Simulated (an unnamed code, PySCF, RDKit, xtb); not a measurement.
**Si2NH6Br: a search for the lowest isomer**

Given the formula Si2NH6Br and nothing else, which arrangement of the atoms is the most stable in the gas at 298.15 K, and what are its properties?

The funnel: GFN2-xTB relaxations, single points with a density functional, relaxations at PBE0-D3(BJ)/def2-SVP, harmonic vibrations, and a last energy at a higher level. All values are calculated.

7 further runs of the same task are left out: 7 set aside as unsound or not needed.

## Step 1: Possible bonding patterns

A program enumerates the bonding patterns with one Lewis structure each (two rings at most, one unusual centre or charged pair), with their diastereomers. O–O, O–halogen and N–halogen bonds and N–N–N chains are not drawn. That gives 8 candidates.

| label | SMILES | spin |
| --- | --- | --- |
| c151 | [NH3+][SiH-][SiH2]Br | singlet |
| c309 | N[SiH2][SiH2]Br | singlet |
| c347 | [NH3+][Si-]([SiH3])Br | singlet |
| c454 | [SiH2-][NH2+][SiH2]Br | singlet |
| c585 | N[Si@H]([SiH3])Br | singlet |
| c598 | [NH3+][Si@H-](=[SiH2])Br | singlet |
| c670 | [SiH3][NH2+][SiH-]Br | singlet |
| c963 | [SiH3]N[SiH2]Br | singlet |

Candidates are built by distance geometry, with a force field where one applies, in up to four conformers (letters a to d). 8 starts with atoms placed at random are added, to find patterns that the rules miss.

## Step 2: First filter: tight binding

All 26 starts are relaxed the same way. One of them, c372 (atoms placed at random), in full:

File start.xyz:

```xyz
10
c372
Br     1.704600    -1.597300     0.990530
N      0.592780     1.695680     1.771950
Si    -0.627240    -0.283970     1.513980
Si     0.291770    -0.161270    -1.515050
H      0.938570     1.390690    -1.168520
H      0.241750    -1.594390    -1.811770
H      0.760910    -0.128550     0.237620
H      0.113710     1.802030     0.869560
H      1.250540     1.243430     0.923800
H     -1.821020    -0.163800     1.087680
```

Launch:

```console
$ xtb start.xyz --gfn 2 --opt
```

Standard output (excerpt; [...] marks lines left out):

```text
* xtb version 6.7.1
[...]
          :  # basis functions                  40          :
[...]
          :  # electrons                        26          :
[...]
          :  Hamiltonian                  GFN2-xTB          :
[...]
          :  net charge                          0          :
          :  unpaired electrons                  0          :
[...]
   *** convergence criteria satisfied after 36 iterations ***
[...]
   *** GEOMETRY OPTIMIZATION CONVERGED AFTER 51 ITERATIONS ***
[...]
   *** convergence criteria satisfied after 3 iterations ***
[...]
         ::                     SUMMARY                     ::
         :::::::::::::::::::::::::::::::::::::::::::::::::::::
         :: total energy             -13.538594994127 Eh    ::
         :: gradient norm              0.000452497890 Eh/a0 ::
         :: HOMO-LUMO gap              2.747837911274 eV    ::
         ::.................................................::
         :: SCC energy               -13.627111178335 Eh    ::
         :: -> isotropic ES            0.041087836253 Eh    ::
         :: -> anisotropic ES         -0.000370524597 Eh    ::
         :: -> anisotropic XC         -0.015276594234 Eh    ::
         :: -> dispersion             -0.008353611792 Eh    ::
         :: repulsion energy           0.088516184208 Eh    ::
         :: add. restraining           0.000000000000 Eh    ::
         :: total charge              -0.000000000000 e     ::
         :::::::::::::::::::::::::::::::::::::::::::::::::::::
[...]
        13        2.0000           -0.3264615              -8.8835 (HOMO)
        14                         -0.2254803              -6.1356 (LUMO)
[...]
          | TOTAL ENERGY              -13.538594994127 Eh   |
          | GRADIENT NORM               0.000452497890 Eh/α |
          | HOMO-LUMO GAP               2.747837911274 eV   |
           -------------------------------------------------
[...]
```

## Step 3: The minima found

26 of the 26 relaxations converged; 1 ended on a minimum already found. 25 distinct structures remain, the lowest 22 here:

| label | start | SMILES after | spin | energy (kcal/mol) | note |
| --- | --- | --- | --- | --- | --- |
| c963b | drawn | [SiH3]N[SiH2]Br | singlet | 0.0 |  |
| c963a | drawn | [SiH3]N[SiH2]Br | singlet | 0.0 |  |
| c963c | drawn | [SiH3]N[SiH2]Br | singlet | 0.1 |  |
| c309b | drawn | N[SiH2][SiH2]Br | singlet | 29.1 |  |
| c309a | drawn | N[SiH2][SiH2]Br | singlet | 29.3 |  |
| c309c | drawn | N[SiH2][SiH2]Br | singlet | 30.6 |  |
| c309d | drawn | N[SiH2][SiH2]Br | singlet | 30.9 |  |
| c585a | drawn | N[Si@H]([SiH3])Br | singlet | 31.4 |  |
| c567 | random | N=[SiH2].[SiH3]Br | singlet | 34.5 | fell apart |
| c670a | drawn | [Br][SiH]1[NH2][SiH3]1 ‡ | singlet | 50.4 | bonds changed |
| c670b | drawn | [NH2][SiH3].[SiH][Br] ‡ | singlet | 55.1 | loosely bound |
| c372 | random | [NH2][SiH3].[SiH][Br] ‡ | singlet | 55.4 | loosely bound |
| c454a | drawn | [Br][SiH2]1[NH2][SiH2]1 ‡ | singlet | 57.4 | bonds changed |
| c454c | drawn | [Br][SiH2]1[NH2][SiH2]1 ‡ | singlet | 57.6 | bonds changed |
| c863 | random | [H][H].[SiH][NH][SiH2][Br] ‡ | singlet | 58.2 | fell apart |
| c551 | random | [NH2][SiH3].[SiH][Br] ‡ | singlet | 59.9 | fell apart |
| c454d | drawn | [NH2][SiH2][Br].[SiH2] ‡ | singlet | 67.4 | fell apart |
| c488 | random | [BrH].[SiH][NH][SiH3] ‡ | singlet | 70.3 | fell apart |
| c909 | random | [BrH].[SiH][NH][SiH3] ‡ | singlet | 71.1 | fell apart |
| c151a | drawn | [NH3][SiH][SiH2][Br] ‡ | singlet | 73.1 |  |
| c347a | drawn | [NH3][Si]([SiH3])[Br] ‡ | singlet | 74.6 |  |
| c151b | drawn | [NH3][SiH][SiH2][Br] ‡ | singlet | 77.4 |  |

‡ marks the bonded skeleton alone, with all bonds drawn single: no Lewis structure was assigned that passes a check against the bond lengths.

## Step 4: Second filter: single points

A choice of the minima (the low ones first, few conformers of a pattern, up to a cap) and the lowest that fell apart get a single point at r2SCAN-D4/def2-SVP on the tight-binding geometry, and one at HF/STO-3G for comparison. The lowest singlets are also tried as triplets at the same geometry (label ending in t). Within 40 kcal/mol but not screened, among others: c963c, c309c, c309d. The first, c963b:

File input.yaml:

```yaml
crystal:
  periodic: [false, false, false]
  atoms:
    - symbol: Br
      position_ang: [3.260541, 2.583867, -0.166177]
    - symbol: "N"
      position_ang: [0.189988, 1.772125, -0.814656]
    - symbol: Si
      position_ang: [-0.557904, 1.491591, 0.733079]
    - symbol: Si
      position_ang: [1.787713, 1.373470, -1.296069]
    - symbol: H
      position_ang: [0.001037, 2.389462, 1.743695]
    - symbol: H
      position_ang: [-1.976567, 1.747365, 0.501378]
    - symbol: H
      position_ang: [-0.267845, 0.098078, 1.063747]
    - symbol: H
      position_ang: [-0.297645, 2.413786, -1.416579]
    - symbol: H
      position_ang: [2.083871, 0.000389, -0.932598]
    - symbol: H
      position_ang: [1.955299, 1.738152, -2.690788]
basis:
  gaussian: {orbitals: def2-SVP}
total_charge: 0
hamiltonian: {xc: {name: r2SCAN}, dispersion: d4}
scf: {lower_state_search: off}
```

Launch:

```console
$ dft run input.yaml --threads 2 --pin off --max-ram 4350MiB --events-out events.jsonl --progress --plain --runs-dir runs
```

Standard output (excerpt; [...] marks lines left out):

```text
Warning: RAYON_NUM_THREADS=2 ignored (pool sized by the plan → 2); use --threads N
Functional definition: r2SCAN
  name "r2SCAN"
[...]
1257 factors; their error is unknown
[...]
mean field -87374.43909649 eV, -3210.9514122740 hartree, gradient 4.5e-6 eV, S^2 0.000000; 0 other end points of the search recorded, 0 dependent functions left out
reference -87374.43910680 eV, -3210.9514126531 hartree; 38, 38 occupied and 74, 74 virtual orbitals, 1257 factors
Total energy: -87374.50138367 eV, -3210.9537012855 hartree
Checks for a lower state left out: stability, starts, cluster_reference, orbital_swaps, neighbouring_geometries, increment
```

It took 2.5 s on 2 threads of Arm Neoverse V1, shared host.

Relative energies in kcal/mol, each column from its lowest structure that stays in one piece:

| label | SMILES | spin | GFN2-xTB | HF/STO-3G | r2SCAN-D4/def2-SVP |
| --- | --- | --- | --- | --- | --- |
| c963b | [SiH3]N[SiH2]Br | singlet | 0.0 | 0.0 | 0.0 |
| c963a | [SiH3]N[SiH2]Br | singlet | 0.0 | 3.1 | 2.6 |
| c585a | N[Si@H]([SiH3])Br | singlet | 31.4 | 8.7 | 9.7 |
| c309a | N[SiH2][SiH2]Br | singlet | 29.3 | 13.7 | 15.4 |
| c309b | N[SiH2][SiH2]Br | singlet | 29.1 | 14.4 | 16.9 |
| c567 | N=[SiH2].[SiH3]Br | singlet | 34.5 | 105.1 | 65.7 |
| c963bt | [SiH3]N[SiH2]Br | triplet | – | – | 136.4 |
| c585at | N[Si@H]([SiH3])Br | triplet | – | – | 142.0 |

Measured from c963b, GFN2-xTB misplaces c585a by 22 kcal/mol against r2SCAN-D4/def2-SVP, so minima dropped on its energies alone could hide the lowest isomer.

## Step 5: Relaxing the best candidates

5 candidates are relaxed at PBE0-D3(BJ)/def2-SVP (chosen among the lowest in one piece). The first, c963b:

File input.yaml:

```yaml
crystal:
  periodic: [false, false, false]
  atoms:
    - {symbol: Br, position_ang: [3.260541, 2.583867, -0.166177]}
    - {symbol: "N", position_ang: [0.189988, 1.772125, -0.814656]}
    - {symbol: Si, position_ang: [-0.557904, 1.491591, 0.733079]}
    - {symbol: Si, position_ang: [1.787713, 1.373470, -1.296069]}
    - {symbol: H, position_ang: [0.001037, 2.389462, 1.743695]}
    - {symbol: H, position_ang: [-1.976567, 1.747365, 0.501378]}
    - {symbol: H, position_ang: [-0.267845, 0.098078, 1.063747]}
    - {symbol: H, position_ang: [-0.297645, 2.413786, -1.416579]}
    - {symbol: H, position_ang: [2.083871, 0.000389, -0.932598]}
    - {symbol: H, position_ang: [1.955299, 1.738152, -2.690788]}
basis:
  gaussian:
    orbitals: def2-SVP
scf:
  lower_state_search: off
hamiltonian:
  xc: {name: PBE0}
  dispersion: d3bj
relax:
  f_tol: 0.003
```

Launch:

```console
$ dft run input.yaml --threads 2 --pin off --max-ram 4350MiB --events-out events.jsonl --progress --plain --runs-dir runs
```

Standard output:

```text
Warning: RAYON_NUM_THREADS=2 ignored (pool sized by the plan → 2); use --threads N
The last accepted step is kept in runs//last_step.txt (removed where the run ends without a failure and the disk answers)
Functional definition: PBE0
  name "PBE0"
  parameter a = 0.25
  parameter kappa = 0.804
  parameter beta = 0.06672455060314922
  exchange = (1 - a)*pbe_x(kappa = kappa, mu = beta*pi^2/3) + a*exact_x
  correlation = pbe_c(beta = beta)
these checks for a lower state are left out or cut short: stability, starts, cluster_reference, orbital_swaps, neighbouring_geometries, increment
1157 factors; integrals over basis functions are off by at most 5.7e-4 eV
mean field evaluation 1: about -87355.6518 eV, gradient 4.9e1 eV
mean field evaluation 2: about -87347.7107 eV, gradient 7.4e1 eV
mean field evaluation 4: about -87360.3243 eV, gradient 2.0e0 eV
mean field evaluation 8: about -87360.3393 eV, gradient 8.1e-2 eV
mean field evaluation 16: about -87360.3394 eV, gradient 4.0e-6 eV
mean field -87360.33936464 eV, -3210.4332566858 hartree, gradient 4.0e-6 eV, S^2 0.000000; 0 other end points of the search recorded, 0 dependent functions left out
the calculation of the forces begins
reference -87360.33939318 eV, -3210.4332577345 hartree; 38, 38 occupied and 74, 74 virtual orbitals, 1157 factors
relax step   1: F+E_penalty+E_count = -87360.58140444 eV  Δ(F+E_penalty+E_count) = +0.000e0 eV  max|allowed force component| = 7.331e-1 eV/Å  Δτ_max = 0.0000 Å  (14 SCF iters, accepted)
these checks for a lower state are left out or cut short: stability, starts, cluster_reference, orbital_swaps, neighbouring_geometries, increment
1157 factors; integrals over basis functions are off by at most 6.6e-4 eV
mean field -87360.45300995 eV, -3210.4374330739 hartree, gradient 2.0e-6 eV, S^2 0.000000; 0 other end points of the search recorded, 0 dependent functions left out
the calculation of the forces begins
reference -87360.45303886 eV, -3210.4374341364 hartree; 38, 38 occupied and 74, 74 virtual orbitals, 1157 factors
relax step   2: F+E_penalty+E_count = -87360.69017055 eV  Δ(F+E_penalty+E_count) = -1.088e-1 eV  max|allowed force component| = 1.474e-1 eV/Å  Δτ_max = 0.0868 Å  (18 SCF iters, accepted)
these checks for a lower state are left out or cut short: stability, starts, cluster_reference, orbital_swaps, neighbouring_geometries, increment
1157 factors; integrals over basis functions are off by at most 6.9e-4 eV
mean field -87360.46172110 eV, -3210.4377532028 hartree, gradient 2.6e-6 eV, S^2 0.000000; 0 other end points of the search recorded, 0 dependent functions left out
the calculation of the forces begins
reference -87360.46175006 eV, -3210.4377542668 hartree; 38, 38 occupied and 74, 74 virtual orbitals, 1157 factors
relax step   3: F+E_penalty+E_count = -87360.69899343 eV  Δ(F+E_penalty+E_count) = -8.823e-3 eV  max|allowed force component| = 4.969e-2 eV/Å  Δτ_max = 0.0487 Å  (17 SCF iters, accepted)
[... from here on, the SCF cycles and remarks between the steps are left out ...]
relax step   4: F+E_penalty+E_count = -87360.70746787 eV  Δ(F+E_penalty+E_count) = -8.474e-3 eV  max|allowed force component| = 1.691e-1 eV/Å  Δτ_max = 0.1242 Å  (18 SCF iters, accepted)
relax step   5: F+E_penalty+E_count = -87360.71230562 eV  Δ(F+E_penalty+E_count) = -4.838e-3 eV  max|allowed force component| = 6.350e-2 eV/Å  Δτ_max = 0.1009 Å  (18 SCF iters, accepted)
relax step   6: F+E_penalty+E_count = -87360.71474750 eV  Δ(F+E_penalty+E_count) = -2.442e-3 eV  max|allowed force component| = 2.241e-1 eV/Å  Δτ_max = 0.1787 Å  (17 SCF iters, accepted)
relax step   7: F+E_penalty+E_count = -87360.71784067 eV  Δ(F+E_penalty+E_count) = -3.093e-3 eV  max|allowed force component| = 8.376e-2 eV/Å  Δτ_max = 0.0354 Å  (17 SCF iters, accepted)
relax step   8: F+E_penalty+E_count = -87360.71908418 eV  Δ(F+E_penalty+E_count) = -1.244e-3 eV  max|allowed force component| = 2.825e-2 eV/Å  Δτ_max = 0.0361 Å  (17 SCF iters, accepted)
relax step   9: F+E_penalty+E_count = -87360.71962339 eV  Δ(F+E_penalty+E_count) = -5.392e-4 eV  max|allowed force component| = 2.466e-2 eV/Å  Δτ_max = 0.0481 Å  (17 SCF iters, accepted)
relax step  10: F+E_penalty+E_count = -87360.71987032 eV  Δ(F+E_penalty+E_count) = -2.469e-4 eV  max|allowed force component| = 1.766e-2 eV/Å  Δτ_max = 0.0369 Å  (17 SCF iters, accepted)
relax step  11: F+E_penalty+E_count = -87360.71997367 eV  Δ(F+E_penalty+E_count) = -1.034e-4 eV  max|allowed force component| = 1.170e-2 eV/Å  Δτ_max = 0.0139 Å  (13 SCF iters, accepted)
relax step  12: F+E_penalty+E_count = -87360.72006613 eV  Δ(F+E_penalty+E_count) = -9.246e-5 eV  max|allowed force component| = 9.767e-3 eV/Å  Δτ_max = 0.0138 Å  (13 SCF iters, accepted)
relax step  13: F+E_penalty+E_count = -87360.72013114 eV  Δ(F+E_penalty+E_count) = -6.501e-5 eV  max|allowed force component| = 1.271e-2 eV/Å  Δτ_max = 0.0190 Å  (13 SCF iters, accepted)
relax step  14: F+E_penalty+E_count = -87360.72016794 eV  Δ(F+E_penalty+E_count) = -3.680e-5 eV  max|allowed force component| = 8.752e-3 eV/Å  Δτ_max = 0.0147 Å  (13 SCF iters, accepted)
relax step  15: F+E_penalty+E_count = -87360.72017982 eV  Δ(F+E_penalty+E_count) = -1.188e-5 eV  max|allowed force component| = 4.531e-3 eV/Å  Δτ_max = 0.0042 Å  (12 SCF iters, accepted)
these checks for a lower state are left out or cut short: stability, starts, cluster_reference, orbital_swaps, neighbouring_geometries, increment
1157 factors; integrals over basis functions are off by at most 6.9e-4 eV
mean field -87360.48586490 eV, -3210.4386404711 hartree, gradient 1.2e-6 eV, S^2 0.000000; 0 other end points of the search recorded, 0 dependent functions left out
the calculation of the forces begins
reference -87360.48589428 eV, -3210.4386415507 hartree; 38, 38 occupied and 74, 74 virtual orbitals, 1157 factors
relax step  16: F+E_penalty+E_count = -87360.72018324 eV  Δ(F+E_penalty+E_count) = -3.421e-6 eV  max|allowed force component| = 2.568e-3 eV/Å  Δτ_max = 0.0014 Å  (12 SCF iters, accepted)
Total energy: -87360.72021262 eV, -3210.4472525908 hartree
Atom 0 at     3.520275     2.453836    -0.382722 Å, force    -0.000746     0.000499    -0.000320 eV/Å
Atom 1 at     0.254670     1.949365    -0.751704 Å, force    -0.000568    -0.000551     0.001838 eV/Å
Atom 2 at    -0.596369     1.486573     0.705993 Å, force    -0.001439     0.000510     0.001325 eV/Å
Atom 3 at     1.782878     1.376880    -1.305938 Å, force     0.002568    -0.000799    -0.000367 eV/Å
Atom 4 at    -0.461887     2.495709     1.801151 Å, force    -0.000078    -0.001163    -0.001235 eV/Å
Atom 5 at    -2.052095     1.315565     0.416120 Å, force     0.001759     0.000286     0.000415 eV/Å
Atom 6 at    -0.005576     0.192520     1.152991 Å, force    -0.000684     0.001098    -0.000548 eV/Å
Atom 7 at    -0.083703     2.790773    -1.213715 Å, force     0.000100    -0.000387    -0.000662 eV/Å
Atom 8 at     1.925825    -0.051846    -0.925125 Å, force    -0.000938    -0.000270    -0.000255 eV/Å
Atom 9 at     1.894469     1.598909    -2.772019 Å, force     0.000027     0.000778    -0.000190 eV/Å
Dipole moment:    -0.384083     0.011827    -0.158532 e Å
Checks for a lower state left out: stability, starts, cluster_reference, orbital_swaps, neighbouring_geometries, increment
```

Run time: 41 s. Hardware: 2 threads of Arm Neoverse V1, shared host.

Energy change by step (eV): 0.0000, -0.1088, -0.1176, -0.1261, -0.1309, -0.1333, -0.1364, -0.1377, -0.1382, -0.1385, -0.1386, -0.1387, -0.1387, -0.1388, -0.1388, -0.1388.

After the run. Bond lengths: N2–Si3 1.750 Å, Br1–Si4 2.243 Å, N2–Si4 1.723 Å, Si3–H5 1.495 Å, Si3–H6 1.494 Å, Si3–H7 1.491 Å, N2–H8 1.018 Å, Si4–H9 1.485 Å, Si4–H10 1.487 Å. Some angles: Si3–N2–Si4 127.7°, Br1–Si4–N2 113.3°, N2–Si3–H5 112.8°, N2–Si3–H6 110.0°, N2–Si3–H7 106.6°, Si3–N2–H8 115.8°, Si4–N2–H8 115.1°, Br1–Si4–H9 106.4°, Br1–Si4–H10 106.0°, N2–Si4–H9 108.8°.

(Continued in part 2 of 3.)
